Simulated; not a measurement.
# Si2H4ClF (SMILES F[SiH]([SiH3])Cl): PBE/def2-SVP

Aim: the vertical singlet–triplet gap of Si2H4ClF at PBE/def2-SVP, from 2 runs. 

The calculation is run with an electronic-structure code.

68 further runs of the same task are left out: 68 set aside as unsound or not needed. Runs told in other sessions of the task aren't counted.

**1. The molecule**

Si2H4ClF: 8 atoms, total charge 0, spin state singlet. As SMILES, `F[SiH]([SiH3])Cl`. The shape is that of a PBE0-D4/def2-TZVP optimisation.

Bond lengths: F1–Si2 1.597 Å, Si2–Si3 2.339 Å, Si2–Cl4 2.049 Å, Si2–H5 1.481 Å, Si3–H6 1.487 Å, Si3–H7 1.486 Å, Si3–H8 1.485 Å. Some angles: F1–Si2–Si3 109.8°, F1–Si2–Cl4 107.9°, Si3–Si2–Cl4 109.0°, F1–Si2–H5 107.2°, Si3–Si2–H5 115.4°, Cl4–Si2–H5 107.3°, Si2–Si3–H6 110.0°, Si2–Si3–H7 108.3°, Si2–Si3–H8 109.2°, H6–Si3–H7 109.5°.

**2. A single-point energy at PBE/def2-SVP**

Input file in.yaml:

```yaml
crystal:
  periodic: [false, false, false]
  atoms:
    - symbol: F
      position_ang: [-1.329000, 1.796800, 0.161200]
    - symbol: Si
      position_ang: [-0.382900, 0.812800, -0.667700]
    - symbol: Si
      position_ang: [0.539000, -0.793000, 0.761300]
    - symbol: Cl
      position_ang: [-1.534100, -0.130100, -2.075900]
    - symbol: H
      position_ang: [0.596600, 1.655400, -1.392300]
    - symbol: H
      position_ang: [1.355700, -0.131100, 1.812300]
    - symbol: H
      position_ang: [1.403500, -1.693800, -0.044400]
    - symbol: H
      position_ang: [-0.556600, -1.574100, 1.389600]
basis:
  gaussian: {orbitals: def2-SVP}
hamiltonian: {xc: pbe}
accuracy: high
output: {orbitals: {seedname: orbitals}}
```

The run is started by

```
dft run in.yaml --threads 1 --pin off --max-ram 3480MiB --events-out events.jsonl --progress --plain --runs-dir runs
```

The program printed:

```text
Warning: RAYON_NUM_THREADS=1 ignored (pool sized by the plan → 1); use --threads N
Functional definition: PBE
  name "PBE"
  parameter kappa = 0.804
  parameter beta = 0.06672455060314922
  exchange = pbe_x(kappa = kappa, mu = beta*pi^2/3)
  correlation = pbe_c(beta = beta)
1801 factors; integrals over basis functions are off by at most 8.2e-9 eV
mean field evaluation 1: about -31033.3523 eV, gradient 3.2e1 eV
mean field evaluation 2: about -31028.9935 eV, gradient 6.4e1 eV
mean field evaluation 4: about -31035.2955 eV, gradient 1.6e0 eV
mean field evaluation 8: about -31035.2974 eV, gradient 1.9e-1 eV
mean field evaluation 16: about -31035.2975 eV, gradient 1.1e-5 eV
mean field -31035.29752919 eV, -1140.5261477174 hartree, gradient 1.7e-8 eV, S^2 0.000000; 0 other end points of the search recorded, 0 dependent functions left out
reference -31035.29753252 eV, -1140.5261478400 hartree; 29, 29 occupied and 59, 59 virtual orbitals, 1801 factors
Total energy: -31035.29753252 eV, -1140.5261478400 hartree
```


**3. The triplet**

Input file molecule.yaml:

```yaml
crystal:
  periodic: [false, false, false]
  atoms:
    - {symbol: F, position_ang: [-1.329000, 1.796800, 0.161200]}
    - {symbol: Si, position_ang: [-0.382900, 0.812800, -0.667700]}
    - {symbol: Si, position_ang: [0.539000, -0.793000, 0.761300]}
    - {symbol: Cl, position_ang: [-1.534100, -0.130100, -2.075900]}
    - {symbol: H, position_ang: [0.596600, 1.655400, -1.392300]}
    - {symbol: H, position_ang: [1.355700, -0.131100, 1.812300]}
    - {symbol: H, position_ang: [1.403500, -1.693800, -0.044400]}
    - {symbol: H, position_ang: [-0.556600, -1.574100, 1.389600]}
basis:
  gaussian:
    orbitals: def2-SVP
magnetization:
  spin_polarized: true
  initial_magnetization: 2
hamiltonian:
  xc: {name: PBE}
accuracy: high
output: {orbitals: {seedname: orbitals}}
```

The run is started by

```
dft run molecule.yaml --threads 1 --pin off --max-ram 3480MiB --events-out events.jsonl --progress --plain --runs-dir runs
```

The program printed:

```text
Warning: RAYON_NUM_THREADS=1 ignored (pool sized by the plan → 1); use --threads N
[... 6 set-up lines as earlier in the session ...]
1801 factors; integrals over basis functions are off by at most 8.2e-9 eV
mean field evaluation 1: about -31025.6042 eV, gradient 2.6e1 eV
mean field evaluation 2: about -31003.9257 eV, gradient 7.9e1 eV
mean field evaluation 4: about -31029.0200 eV, gradient 9.8e0 eV
mean field evaluation 8: about -31029.6999 eV, gradient 5.0e-1 eV
mean field evaluation 16: about -31029.7017 eV, gradient 1.3e-3 eV
mean field evaluation 32: about -31029.7017 eV, gradient 8.1e-8 eV
mean field evaluation 64: about -31027.6816 eV, gradient 1.4e0 eV
mean field -31029.70169828 eV, -1140.3205047247 hartree, gradient 8.1e-8 eV, S^2 2.002163; 6 other end points of the search recorded, 0 dependent functions left out
reference -31029.70170166 eV, -1140.3205048488 hartree; 30, 28 occupied and 58, 60 virtual orbitals, 1801 factors
Total energy: -31029.70170166 eV, -1140.3205048488 hartree
```


**4. What came out**

At PBE/def2-SVP:

| quantity | value |
| --- | --- |
| singlet: total energy | -1140.52615 Eh |
| singlet: HOMO energy | -7.05 eV |
| singlet: LUMO energy | -1.11 eV |
| singlet: HOMO–LUMO gap | 5.94 eV |
| triplet: total energy | -1140.32050 Eh |
| triplet: HOMO energy (highest over α and β) | -1.73 eV |
| triplet: ⟨S²⟩ | 2.002 |
| vertical energy of the triplet above the singlet | 5.596 eV |

At this shape the triplet lies 5.60 eV (129 kcal/mol) above the singlet.

Timing: of two timed runs behind this (inputs of 8 atoms), the shorter took 6.6 s of wall time and the longer 26 s, on one thread of Arm Neoverse V1. The hosts were shared with other jobs. The program was a development build.
